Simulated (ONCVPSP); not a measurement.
**Tellurium: generating and testing an ONCV potential**

Task: generate the file, and judge it by its errors in other configurations, its logarithmic derivatives, its ghosts and its cutoff.

Method: ONCVPSP 4.0.1.1 (patched build), PBE, scalar-relativistic.

## (1) The atom and the settings

Typed settings, in words:

```
element                 : tellurium (Te, Z = 52)
type                    : optimised norm-conserving Vanderbilt (ONCV)
frozen core             : [Kr]
valence charge          : 16
reference configuration : 4d10 5s2 5p3.75 (charge +0.25)
partial waves           : 5s: rc 1.85 bohr, ncon 4, nbas 9, qcut 3.2 1/bohr, 2 projectors, debl 2.4 Ha; 5p: rc 2.10 bohr, ncon 4, nbas 8, qcut 3.3 1/bohr, 2 projectors, debl 1.6 Ha; 4d: rc 1.45 bohr, ncon 3, nbas 8, qcut 9.6 1/bohr, local; f scattering state at 0.19 Ha: rc 1.60 bohr, ncon 4, nbas 8, qcut 7.7 1/bohr, 2 projectors, debl 3.4 Ha
local potential         : the d channel
core correction         : not asked for
```

The nodes and maxima of the atom's own shells, from an earlier all-electron run, set the scale for the radii.

All-electron outer shells of the reference configuration (PBE, scalar-relativistic, ld1.x):

```csv
shell,level (eV),outermost node (bohr),outermost maximum (bohr)
4s,-166.51,0.38,0.70
4p,-116.53,0.38,0.74
4d,-43.77,0.36,0.81
5s,-17.08,0.91,1.80
5p,-7.79,1.00,2.17
```

## (2) The generation run

Te.dat reads:

```
# ATOM AND REFERENCE CONFIGURATION
# atsym  z   nc   nv     iexc    psfile
  Te 52.00    8    3        4      upf
#
#   n    l    f
    1    0    2.00
    2    0    2.00
    2    1    6.00
    3    0    2.00
    3    1    6.00
    3    2   10.00
    4    0    2.00
    4    1    6.00
    4    2   10.00
    5    0    2.00
    5    1    3.75
#
# PSEUDOPOTENTIAL AND OPTIMIZATION
# lmax
    3
#
#   l,   rc,      ep,       ncon, nbas, qcut
    0    1.85    0.00    4    9    3.20
    1    2.10    0.00    4    8    3.30
    2    1.45    0.00    3    8    9.60
    3    1.60    0.19    4    8    7.70
#
# LOCAL POTENTIAL
# lloc, lpopt,  rc(5),   dvloc0
    2    5    1.45    0.00
#
# VANDERBILT-KLEINMAN-BYLANDER PROJECTORs
# l, nproj, debl
    0    2    2.40
    1    2    1.60
    2    0    3.10
    3    2    3.40
#
# MODEL CORE CHARGE
# icmod, fcfact, rcfact
    0    0.00    0.00
#
# LOG DERIVATIVE ANALYSIS
# epsh1, epsh2, depsh
   -3.00    5.00    0.02
#
# OUTPUT GRID
# rlmax, drl
    6.00    0.01
#
# TEST CONFIGURATIONS
# ncnf
    4
# nvcnf
#   n    l    f
    3
    4    2   10.00
    5    0    2.00
    5    1    4.00
#
    3
    4    2   10.00
    5    0    2.00
    5    1    3.00
#
    3
    4    2   10.00
    5    0    2.00
    5    1    2.00
#
    3
    4    2   10.00
    5    0    2.00
    5    1    1.00
#
```

Launch:

```
oncvpsp.x < Te.dat > Te.out
```

Output in Te.out (without the consistency checks and plot data):

```text
ONCVPSP  (Optimized Norm-Conservinng Vanderbilt PSeudopotential)
scalar-relativistic version 4.0.1.1, modified

#   n    l    f        energy (Ha)
    1    0    2.00    -1.1624340E+03
    2    0    2.00    -1.7832494E+02
    2    1    6.00    -1.6008447E+02
    3    0    2.00    -3.5549938E+01
    3    1    6.00    -2.9621314E+01
    3    2   10.00    -2.0659656E+01
    4    0    2.00    -6.1190403E+00
    4    1    6.00    -4.2823354E+00
    4    2   10.00    -1.6084437E+00
    5    0    2.00    -6.2788188E-01
    5    1    3.75    -2.8610265E-01

Reference configufation results
  iterations    25
  all-electron total energy (Ha)   -6.79441854D+03

Begin loop to  construct optimized pseudo wave functions
and semi-local pseudopoentials for all angular momenta

   Wellstate for l =  0  n =  7
     eigenvalue =   1.7721
     asymptotic potential =   2.2721
     half-point radius =  4.0241

Calculating optimized projector #   1

 for l=   0

    Fraction of norm inside rc  0.411516
    Optimizing pswf for qcut=   3.19 a_B^-1,  ecut=   5.09 Ha
    Residual kinetic energy error=  9.26D-03 Ha

    Energy error per electron        Cutoff
         Ha          eV             Ha
         0.01000     0.27211        5.09
         0.00100     0.02721       26.97
         0.00010     0.00272       66.06
         0.00001     0.00027       76.05

Calculating optimized projector #   2

 for l=   0

    Fraction of norm inside rc  0.096077
    Optimizing pswf for qcut=   3.19 a_B^-1,  ecut=   5.09 Ha
    Residual kinetic energy error=  4.39D-02 Ha

    Energy error per electron        Cutoff
         Ha          eV             Ha
         0.01000     0.27211        6.81
         0.00100     0.02721       21.69
         0.00010     0.00272       56.23
         0.00001     0.00027       89.67

   Wellstate for l =  1  n =  7
     eigenvalue =   1.3139
     asymptotic potential =   1.8139
     half-point radius =  5.0765

Calculating optimized projector #   1

 for l=   1

    Fraction of norm inside rc  0.332105
    Optimizing pswf for qcut=   3.29 a_B^-1,  ecut=   5.43 Ha
    Residual kinetic energy error=  2.71D-03 Ha

    Energy error per electron        Cutoff
         Ha          eV             Ha
         0.01000     0.27211        1.99
         0.00100     0.02721       10.52
         0.00010     0.00272       39.88
         0.00001     0.00027       47.21

Calculating optimized projector #   2

 for l=   1

    Fraction of norm inside rc  0.114955
    Optimizing pswf for qcut=   3.29 a_B^-1,  ecut=   5.43 Ha
    Residual kinetic energy error=  7.48D-03 Ha

    Energy error per electron        Cutoff
         Ha          eV             Ha
         0.01000     0.27211        4.90
         0.00100     0.02721       12.20
         0.00010     0.00272       39.58
         0.00001     0.00027       61.97

Calculating optimized projector #   1

 for l=   2

    Fraction of norm inside rc  0.888935
    Optimizing pswf for qcut=   9.60 a_B^-1,  ecut=  46.13 Ha
    Residual kinetic energy error=  1.19D-05 Ha

    Energy error per electron        Cutoff
         Ha          eV             Ha
         0.01000     0.27211       31.52
         0.00100     0.02721       37.27
         0.00010     0.00272       41.88
         0.00001     0.00027       49.36

   Wellstate for l =  3  n =  4
     eigenvalue =   0.1900
     asymptotic potential =   0.6900
     half-point radius = 11.7379

   Wellstate for l =  3  n =  6
     eigenvalue =   3.5900
     asymptotic potential =   4.0900
     half-point radius =  3.0827

Calculating optimized projector #   1

 for l=   3

    Fraction of norm inside rc  0.003622
    Optimizing pswf for qcut=   7.71 a_B^-1,  ecut=  29.71 Ha
    Residual kinetic energy error=  1.39D-05 Ha

    Energy error per electron        Cutoff
         Ha          eV             Ha
         0.01000     0.27211        4.27
         0.00100     0.02721       16.67
         0.00010     0.00272       24.36
         0.00001     0.00027       31.56

Calculating optimized projector #   2

 for l=   3

    Fraction of norm inside rc  0.150782
    Optimizing pswf for qcut=   7.71 a_B^-1,  ecut=  29.71 Ha
    Residual kinetic energy error=  5.23D-02 Ha

    Energy error per electron        Cutoff
         Ha          eV             Ha
         0.01000     0.27211       50.77
         0.00100     0.02721      123.16
         0.00010     0.00272      139.65
         0.00001     0.00027      175.81

Construct Vanderbilt / Kleinmman-Bylander projectors

B matrix Hermiticity error, ll=   0
   1   2   -1.8770E-04

  Orthonormal projector coefficients  1.2453E+01  1.4245E+00

B matrix Hermiticity error, ll=   1
   1   2   -8.8866E-05

  Orthonormal projector coefficients  8.1065E+00  6.9882E-01

B matrix Hermiticity error, ll=   3
   1   2   -1.8106E-05

  Orthonormal projector coefficients -7.8322E+00 -2.1638E+00

Pseudoatom total energy  -93.646744

Diagnostic tests using Vanderbilt-Kleinman-Bylander pseudopotentials
  1 or more projectors used as specified by nproj input data

   l    rcore       rmatch      e in        delta e   norm test  slope test

   0   1.8503737   1.9065550  -0.6278819  -0.0000031   1.0000603   1.0000926
   0   1.8503737   1.9065550   1.7721181   0.0000012   1.0002862   1.0002862

   1   2.1106442   2.1747279  -0.2861026  -0.0000004   1.0000207   1.0001319
   1   2.1106442   2.1747279   1.3138974   0.0000023   1.0000626   1.0000626

   2   1.4565997   1.5008252  -1.6084437  -0.0000216   0.9999771   0.9999908

   3   1.6029055   1.6515731   0.1900000   0.0000184   1.0000639   1.0000639
   3   1.6029055   1.6515731   3.5900000   0.0000785   1.0001963   1.0001963

 Testing for bound ghosts
   n   l    E NL Schr. Eq   E Basis Diag.   E Cutoff

       0                       -3.383447    101.40  WARNING - GHOST(-)
   1   0       -0.627885       -0.626275    101.40

   2   1       -0.286103       -0.281860     67.54

 Testing for highly-localized positive-energy ghosts
       l    <radius>/rc     E Basis Diag.   E Cutoff

       1        0.277029        0.807707     67.54  WARNING - GHOST(+)

Test configuration 0

   n   l     f        eae           eps        diff
   1   0  2.0000-1162.43395125
   2   0  2.0000 -178.32494445
   2   1  6.0000 -160.08446764
   3   0  2.0000  -35.54993818
   3   1  6.0000  -29.62131413
   3   2 10.0000  -20.65965560
   4   0  2.0000   -6.11904027
   4   1  6.0000   -4.28233542
   4   2 10.0000   -1.60844366   -1.60846526   -2.16D-05
   5   0  2.0000   -0.62788188   -0.62788499   -3.11D-06
   5   1  3.7500   -0.28610265   -0.28610309   -4.37D-07

    Total energies and differences
      AE_ref= -6.79441854D+03  AE_tst= -6.79441854D+03  dif=  0.00D+00
      PS_ref= -9.36467438D+01  PS_tst= -9.36467438D+01  dif= -1.71D-13
      PSP excitation error=  1.71D-13

Test configuration 1

   n   l     f        eae           eps        diff
   1   0  2.0000-1162.35542702
   2   0  2.0000 -178.24669001
   2   1  6.0000 -160.00617970
   3   0  2.0000  -35.47180848
   3   1  6.0000  -29.54318162
   3   2 10.0000  -20.58152409
   4   0  2.0000   -6.04114043
   4   1  6.0000   -4.20445660
   4   2 10.0000   -1.53071796   -1.53101318   -2.95D-04
   5   0  2.0000   -0.55523108   -0.55524675   -1.57D-05
   5   1  4.0000   -0.21877984   -0.21877991   -6.25D-08

    Total energies and differences
      AE_ref= -6.79441854D+03  AE_tst= -6.79448158D+03  dif= -6.30D-02
      PS_ref= -9.36467438D+01  PS_tst= -9.37097969D+01  dif= -6.31D-02
      PSP excitation error=  1.64D-05

Test configuration 2

   n   l     f        eae           eps        diff
   1   0  2.0000-1162.69189848
   2   0  2.0000 -178.58157394
   2   1  6.0000 -160.34125294
   3   0  2.0000  -35.80595409
   3   1  6.0000  -29.87734254
   3   2 10.0000  -20.91568308
   4   0  2.0000   -6.37386034
   4   1  6.0000   -4.53702394
   4   2 10.0000   -1.86233163   -1.86120382    1.13D-03
   5   0  2.0000   -0.86152193   -0.86147125    5.07D-05
   5   1  3.0000   -0.50283714   -0.50283614    9.95D-07

    Total energies and differences
      AE_ref= -6.79441854D+03  AE_tst= -6.79412405D+03  dif=  2.94D-01
      PS_ref= -9.36467438D+01  PS_tst= -9.33521722D+01  dif=  2.95D-01
      PSP excitation error= -7.68D-05

Test configuration 3

   n   l     f        eae           eps        diff
   1   0  2.0000-1163.08063762
   2   0  2.0000 -178.96723614
   2   1  6.0000 -160.72726474
   3   0  2.0000  -36.19016583
   3   1  6.0000  -30.26158127
   3   2 10.0000  -21.29992836
   4   0  2.0000   -6.75512185
   4   1  6.0000   -4.91791573
   4   2 10.0000   -2.24124864   -2.23780104    3.45D-03
   5   0  2.0000   -1.20225398   -1.20204895    2.05D-04
   5   1  2.0000   -0.81967105   -0.81961958    5.15D-05

    Total energies and differences
      AE_ref= -6.79441854D+03  AE_tst= -6.79346532D+03  dif=  9.53D-01
      PS_ref= -9.36467438D+01  PS_tst= -9.26932848D+01  dif=  9.53D-01
      PSP excitation error= -2.32D-04

Test configuration 4

   n   l     f        eae           eps        diff
   1   0  2.0000-1163.51337061
   2   0  2.0000 -179.39520717
   2   1  6.0000 -161.15576470
   3   0  2.0000  -36.61586663
   3   1  6.0000  -30.68732196
   3   2 10.0000  -21.72568818
   4   0  2.0000   -7.17609758
   4   1  6.0000   -5.33824560
   4   2 10.0000   -2.65840698   -2.65168364    6.72D-03
   5   0  2.0000   -1.56894548   -1.56831821    6.27D-04
   5   1  1.0000   -1.16154976   -1.16121876    3.31D-04

    Total energies and differences
      AE_ref= -6.79441854D+03  AE_tst= -6.79247682D+03  dif=  1.94D+00
      PS_ref= -9.36467438D+01  PS_tst= -9.17046873D+01  dif=  1.94D+00
      PSP excitation error= -3.34D-04
```

It took 4 s on 1 thread of Intel Xeon 6975P-C, shared host.

All-electron and pseudo partial waves u(r) = r·R(r), from the program's wave files:

```csv
r (bohr),5p AE,5p PS,5s AE,5s PS
0.105,-0.0541,0.0035,-0.1310,0.0147
0.210,0.1945,0.0134,0.2417,0.0342
0.315,0.1148,0.0287,0.1516,0.0600
0.420,-0.0989,0.0486,-0.1502,0.0909
0.525,-0.2606,0.0736,-0.3583,0.1268
0.630,-0.3177,0.1046,-0.3980,0.1705
0.735,-0.2833,0.1423,-0.3039,0.2249
0.840,-0.1897,0.1860,-0.1353,0.2890
0.945,-0.0666,0.2335,0.0584,0.3578
1.050,0.0646,0.2828,0.2459,0.4269
1.155,0.1909,0.3329,0.4101,0.4962
1.260,0.3048,0.3844,0.5440,0.5683
1.365,0.4032,0.4381,0.6466,0.6423
1.470,0.4851,0.4937,0.7198,0.7105
1.575,0.5511,0.5484,0.7676,0.7626
1.680,0.6023,0.5977,0.7936,0.7925
1.785,0.6402,0.6376,0.8019,0.8019
1.890,0.6665,0.6657,0.7961,0.7961
1.995,0.6827,0.6826,0.7792,0.7792
2.100,0.6902,0.6902,0.7540,0.7540
2.205,0.6904,0.6904,0.7227,0.7227
2.310,0.6845,0.6845,0.6872,0.6872
2.415,0.6737,0.6737,0.6491,0.6490
2.520,0.6589,0.6589,0.6095,0.6095
2.625,0.6409,0.6409,0.5695,0.5694
2.730,0.6206,0.6205,0.5298,0.5297
```

## (3) The configuration tests of the same run

Excitation and ionisation energies from 4d10 5s2 5p3.75, with the error of the potential.

```csv
valence configuration,charge,ΔE all-electron (eV),error AE − PS (meV)
4d10 5s2 5p4,0,-1.715,+0.4
4d10 5s2 5p3,+1,8.014,-2.1
4d10 5s2 5p2,+2,25.939,-6.3
4d10 5s2 5p1,+3,52.837,-9.1
```

## (4) Does it scatter like the atom?

Taken from the files of the generation run. The phase is arctan(r·R′/R) of the radial function R, unwrapped, with energies in Ha. A pole is an energy at which the radial function vanishes at the test radius. The pseudo phase is shifted by a multiple of π to meet the all-electron one at the reference energy. Levels narrower than the energy grid can be missing from the poles. The last column is the largest difference on the grid between −0.5 and +0.5 Ha.

| channel | radius (bohr) | reference (Ha) | poles AE | poles PS | window around the reference with phases within 0.05 rad (Ha) | largest difference near zero (rad) |
| --- | --- | --- | --- | --- | --- | --- |
| s | 1.87 | -0.63 | 1.75 | 1.75 | below 4.4 | 0.000 |
| p | 2.14 | -0.29 | 1.55 | 0.80, 1.55 | below 0.8 | 0.001 |
| d | 1.47 | -1.61 | -0.88 | -0.85 | below 0.9 | 0.030 |
| f | 1.62 | 0.19 | 2.08 | 2.08 | the whole range | 0.000 |

Phases (rad) along the scan:

| E (Ha) | d AE | d PS | s AE | s PS |
| --- | --- | --- | --- | --- |
| -2.98 | 0.825 | 0.857 | 1.172 | 1.179 |
| -2.54 | 0.355 | 0.403 | 1.086 | 1.088 |
| -2.10 | -0.616 | -0.596 | 0.939 | 0.939 |
| -1.66 | -1.224 | -1.224 | 0.647 | 0.647 |
| -1.22 | -1.467 | -1.464 | 0.032 | 0.032 |
| -0.78 | -1.595 | -1.587 | -0.710 | -0.710 |
| -0.34 | -1.683 | -1.668 | -1.111 | -1.111 |
| 0.10 | -1.757 | -1.733 | -1.304 | -1.304 |
| 0.54 | -1.830 | -1.793 | -1.413 | -1.413 |
| 0.98 | -1.914 | -1.857 | -1.485 | -1.485 |
| 1.42 | -2.022 | -1.933 | -1.538 | -1.538 |
| 1.86 | -2.180 | -2.033 | -1.582 | -1.582 |
| 2.30 | -2.436 | -2.177 | -1.621 | -1.621 |
| 2.74 | -2.864 | -2.405 | -1.661 | -1.661 |
| 3.18 | -3.424 | -2.781 | -1.704 | -1.706 |
| 3.62 | -3.869 | -3.304 | -1.758 | -1.764 |
| 4.06 | -4.135 | -3.772 | -1.833 | -1.852 |
| 4.50 | -4.293 | -4.070 | -1.955 | -2.022 |
| 4.94 | -4.394 | -4.249 | -2.202 | -2.511 |

## (5) Convergence and ghost test

From the same output: the cutoffs (Ha) at which the residual kinetic energy of the hardest occupied pseudo-wave falls to 1 and 0.1 mHa per electron are 37 Ha and 66 Ha.

The program's own ghost test: GHOST(-) flagged for s at -92.1 eV; GHOST(+) flagged for p at 22.0 eV.

Cutoff (Ha) at which the first wave of each channel reaches a given error (Ha per electron):

```csv
error,s,p,d,f
1.0e-02,5.1,2.0,31.5,4.3
3.2e-03,10.4,5.1,34.6,11.1
1.0e-03,27.0,10.5,37.3,16.7
3.2e-04,58.3,24.3,39.8,20.9
1.0e-04,66.1,39.9,41.9,24.4
3.2e-05,70.6,44.0,44.0,27.4
1.0e-05,76.0,47.2,49.4,31.6
```

## (6) Outcome

```
                                                quantity                       value
  cutoffs for 1 and 0.1 mHa per electron, occupied waves             37 Ha and 66 Ha
                                            bound ghosts              s at -92.07 eV
                                          GHOST(+) flags                  p at 22 eV
                            largest test error (AE − PS)  -9.1 meV, for 4d10 5s2 5p1
largest phase difference near zero energy, channels read                   0.030 rad
```

It has a bound ghost (s), a state that the atom doesn't have, and that rules the file out. The worst unpolarised test, 4d10 5s2 5p1, is off by 9.1 meV on 52.8 eV; by total energies transferability rates as good. Atomic tests can pass in spite of a ghost, since they solve only for the levels asked. By its cutoff, 37 Ha for the looser tolerance, it is hard. At the looser tolerance the 4d wave is the slowest; 5s needs 27 Ha. Near zero energy the phases of the channels with partial waves agree within 0.030 rad. The pseudo curves have a pole with no partner nearby in the atom's: p at 0.80 Ha. At positive energy that is a spurious or a displaced resonance. The program also flags highly localised states, GHOST(+) (p). These are tests on the free atom; a crystal test is still owed.
